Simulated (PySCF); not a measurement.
# SiNH3OF2 (SMILES N[Si](O)(F)F) at MP2/ANO-RCC-MB (sfX2C)

Aim: the vertical ionisation energy of SiNH3OF2 at MP2/ANO-RCC-MB (sfX2C), from 2 runs. 

The calculation is run with PySCF 2.14.0.

## (1) The system as given

SiNH3OF2: 8 atoms, total charge 0, spin state singlet. SMILES: `N[Si](O)(F)F`. Geometry: relaxed at PBE0-D4/def2-TZVP. This is one conformer, not always the lowest.

Bond lengths: N1–Si2 1.686 Å, Si2–O3 1.619 Å, Si2–F4 1.581 Å, Si2–F5 1.584 Å, N1–H6 1.006 Å, N1–H7 1.006 Å, O3–H8 0.958 Å. Angles: N1–Si2–O3 112.4°, N1–Si2–F4 115.5°, N1–Si2–F5 106.2°, O3–Si2–F4 104.1°, O3–Si2–F5 112.9°, F4–Si2–F5 105.9°, Si2–N1–H6 121.2°, Si2–N1–H7 120.5°, Si2–O3–H8 117.2°, H6–N1–H7 111.9°.

## (2) A single-point energy at MP2/ANO-RCC-MB (sfX2C)

Contents of run.py:

```python
from pyscf import gto, mp

mol = gto.M(
    atom='''
N     -0.442300     1.046800     0.335400
Si     0.149700    -0.326200    -0.442800
O      0.387300    -1.558900     0.578900
F     -0.787600    -0.930400    -1.563300
F      1.475500     0.124100    -1.183100
H     -1.266000     1.005400     0.911900
H     -0.311700     1.959400    -0.068300
H      0.887300    -1.377200     1.375500
''',
    max_memory=1860,
    verbose=3,
    basis='ano-rcc-mb',
    charge=0,
)

mf = mol.RHF()
mf = mf.x2c()
mf.conv_tol = 1e-10
mf.kernel()
if not mf.converged:
    mf = mf.newton().run(mf.mo_coeff, mf.mo_occ)

pt = mp.MP2(mf, frozen=9).run()
e_tot = pt.e_tot
print('E = %.10f Eh' % e_tot)
```

Run with:

```sh
$ OMP_NUM_THREADS=1 python run.py
```

Output:

```text
converged SCF energy = -619.592757103156
E(RMP2) = -619.731260824261  E_corr = -0.138503721104945
E(SCS-RMP2) = -619.73589497208  E_corr = -0.143137868923406
E = -619.7312608243 Eh
```

It took 2.5 s on 1 thread of AMD EPYC 9R45 (Zen 5), shared host; peak memory 0.15 GiB.

## (3) The doublet cation at the same level

Contents of job.py:

```python
from pyscf import gto, mp

mol = gto.M(
    atom=[
    ('N', (-0.442300, 1.046800, 0.335400)),
    ('Si', (0.149700, -0.326200, -0.442800)),
    ('O', (0.387300, -1.558900, 0.578900)),
    ('F', (-0.787600, -0.930400, -1.563300)),
    ('F', (1.475500, 0.124100, -1.183100)),
    ('H', (-1.266000, 1.005400, 0.911900)),
    ('H', (-0.311700, 1.959400, -0.068300)),
    ('H', (0.887300, -1.377200, 1.375500)),
],
    charge=1,
    max_memory=1860,
    spin=1,
    verbose=4,
    basis='ano-rcc-mb',
)

mf = mol.UHF()
mf = mf.sfx2c1e()
mf.conv_tol = 1e-10
mf.kernel()
if not mf.converged:
    mf = mf.newton().run(mf.mo_coeff, mf.mo_occ)

pt = mp.MP2(mf, frozen=9).run()
etot = pt.e_tot
print('E = %.10f Eh' % etot)
```

Run with:

```sh
$ OMP_NUM_THREADS=1 python job.py
```

Output:

```text
PySCF version 2.14.0

[INPUT] num. atoms = 8
[INPUT] num. electrons = 49
[INPUT] charge = 1
[INPUT] spin (= nelec alpha-beta = 2S) = 1
[INPUT] symmetry False subgroup None
[INPUT] Mole.unit = angstrom
[INPUT] Symbol           X                Y                Z      unit          X                Y                Z       unit  Magmom
[INPUT]  1 N     -0.442300000000   1.046800000000   0.335400000000 AA   -0.835825864895   1.978165307195   0.633814142179 Bohr   0.0
[INPUT]  2 Si     0.149700000000  -0.326200000000  -0.442800000000 AA    0.282892000847  -0.616428661833  -0.836770727957 Bohr   0.0
[INPUT]  3 O      0.387300000000  -1.558900000000   0.578900000000 AA    0.731890928044  -2.945894055584   1.093962453511 Bohr   0.0
[INPUT]  4 F     -0.787600000000  -0.930400000000  -1.563300000000 AA   -1.488348295707  -1.758201186295  -2.954208850533 Bohr   0.0
[INPUT]  5 F      1.475500000000   0.124100000000  -1.183100000000 AA    2.788290896796   0.234515012059  -2.235734977973 Bohr   0.0
[INPUT]  6 H     -1.266000000000   1.005400000000   0.911900000000 AA   -2.392393273699   1.899930645638   1.723241252991 Bohr   0.0
[INPUT]  7 H     -0.311700000000   1.959400000000  -0.068300000000 AA   -0.589027633027   3.702729368473  -0.129068294308 Bohr   0.0
[INPUT]  8 H      0.887300000000  -1.377200000000   1.375500000000 AA    1.676753990327  -2.602530818751   2.599318284339 Bohr   0.0

nuclear repulsion = 268.369424321037
number of shells = 13
number of NR pGTOs = 241
number of NR cGTOs = 32
basis = ano-rcc-mb
ecp = {}

******** <class 'pyscf.x2c.sfx2c1e.sfX2C1eUHF'> ********
method = sfX2C1eUHF
initial guess = minao
damping factor = 0
level_shift factor = 0
DIIS = <class 'pyscf.scf.diis.CDIIS'>
diis_start_cycle = 1
diis_space = 8
diis_damp = 0
SCF conv_tol = 1e-10
SCF conv_tol_grad = None
SCF max_cycles = 50
direct_scf = True
direct_scf_tol = 1e-13
number electrons alpha = 25  beta = 24

******** <class 'pyscf.x2c.sfx2c1e.SpinFreeX2CHelper'> ********
approx = 1e
xuncontract = 1
Set gradient conv threshold to 1e-05
init E= -620.559709012351
[... the frontier-level lines of each cycle are left out ...]

cycle= 1 E= -619.046628994826  delta_E= 1.51  |g|= 0.444  |ddm|= 2.54
cycle= 2 E= -619.18604110996  delta_E= -0.139  |g|= 0.152  |ddm|=    1
cycle= 3 E= -619.201794231206  delta_E= -0.0158  |g|= 0.0327  |ddm|= 0.247
cycle= 4 E= -619.203248174843  delta_E= -0.00145  |g|= 0.0108  |ddm|= 0.0871
cycle= 5 E= -619.20342276499  delta_E= -0.000175  |g|= 0.00448  |ddm|= 0.0298
cycle= 6 E= -619.203456067554  delta_E= -3.33e-05  |g|= 0.00172  |ddm|= 0.0138
cycle= 7 E= -619.203461573543  delta_E= -5.51e-06  |g|= 0.000491  |ddm|= 0.0063
cycle= 8 E= -619.203462049682  delta_E= -4.76e-07  |g|= 7.35e-05  |ddm|= 0.00212
cycle= 9 E= -619.203462060208  delta_E= -1.05e-08  |g|= 2.96e-05  |ddm|= 0.00025
cycle= 10 E= -619.203462062313  delta_E= -2.11e-09  |g|= 1.43e-05  |ddm|= 0.00011
cycle= 11 E= -619.203462062942  delta_E= -6.29e-10  |g|= 6.14e-06  |ddm|= 6.8e-05
cycle= 12 E= -619.203462063077  delta_E= -1.34e-10  |g|= 2.06e-06  |ddm|= 3.64e-05
cycle= 13 E= -619.203462063092  delta_E= -1.5e-11  |g|= 9.83e-07  |ddm|= 8.84e-06
Extra cycle  E= -619.203462063093  delta_E= -1.14e-12  |g|= 6.84e-07  |ddm|= 1.95e-06
converged SCF energy = -619.203462063093  <S^2> = 0.75822217  2S+1 = 2.0082053

******** <class 'pyscf.mp.ump2.UMP2'> ********
nocc = (np.int64(16), np.int64(15)), nmo = (23, 23)
frozen orbitals 9
E(UMP2) = -619.340180890026  E_corr = -0.136718826933596
E(SCS-UMP2) = -619.344640663537  E_corr = -0.14117860044446
E_corr(same-spin) = -0.0264046060106016
E_corr(oppo-spin) = -0.110314220922994
E = -619.3401808900 Eh
```

Wall time 2.5 s (1 thread of AMD EPYC 9R45 (Zen 5), shared host); peak memory 0.15 GiB.

## (4) What came out

Level: MP2/ANO-RCC-MB (sfX2C), 9 core orbitals frozen.

| quantity | value |
| --- | --- |
| singlet SiNH3OF2: total energy | -619.73126 Eh |
| singlet SiNH3OF2: dipole moment (Hartree–Fock density) | 3.72 D |
| singlet SiNH3OF2: HOMO energy (Hartree–Fock orbitals) | -13.05 eV |
| singlet SiNH3OF2: LUMO energy (Hartree–Fock orbitals) | 7.19 eV |
| singlet SiNH3OF2: HOMO–LUMO gap (Hartree–Fock orbitals) | 20.24 eV |
| singlet SiNH3OF2: correlation energy (9 core orbitals frozen) | -138.5 mEh |
| doublet cation: total energy | -619.34018 Eh |
| doublet cation: HOMO energy (Hartree–Fock orbitals) (highest over α and β) | -20.93 eV |
| doublet cation: LUMO energy (Hartree–Fock orbitals) (lowest over α and β) | -8.34 eV |
| doublet cation: correlation energy (9 core orbitals frozen) | -136.7 mEh |
| doublet cation: ⟨S²⟩ of the reference determinant | 0.758 |
| vertical ionisation energy (to the doublet cation) | 10.642 eV |

In words: The vertical ionisation energy comes to 10.64 eV (245 kcal/mol). In a minimal basis such a difference can be off by several eV, whatever the method. Mulliken charges (doublet cation) of the mean-field density run from -0.83 on O3 to +2.24 on Si2; they depend strongly on the basis.
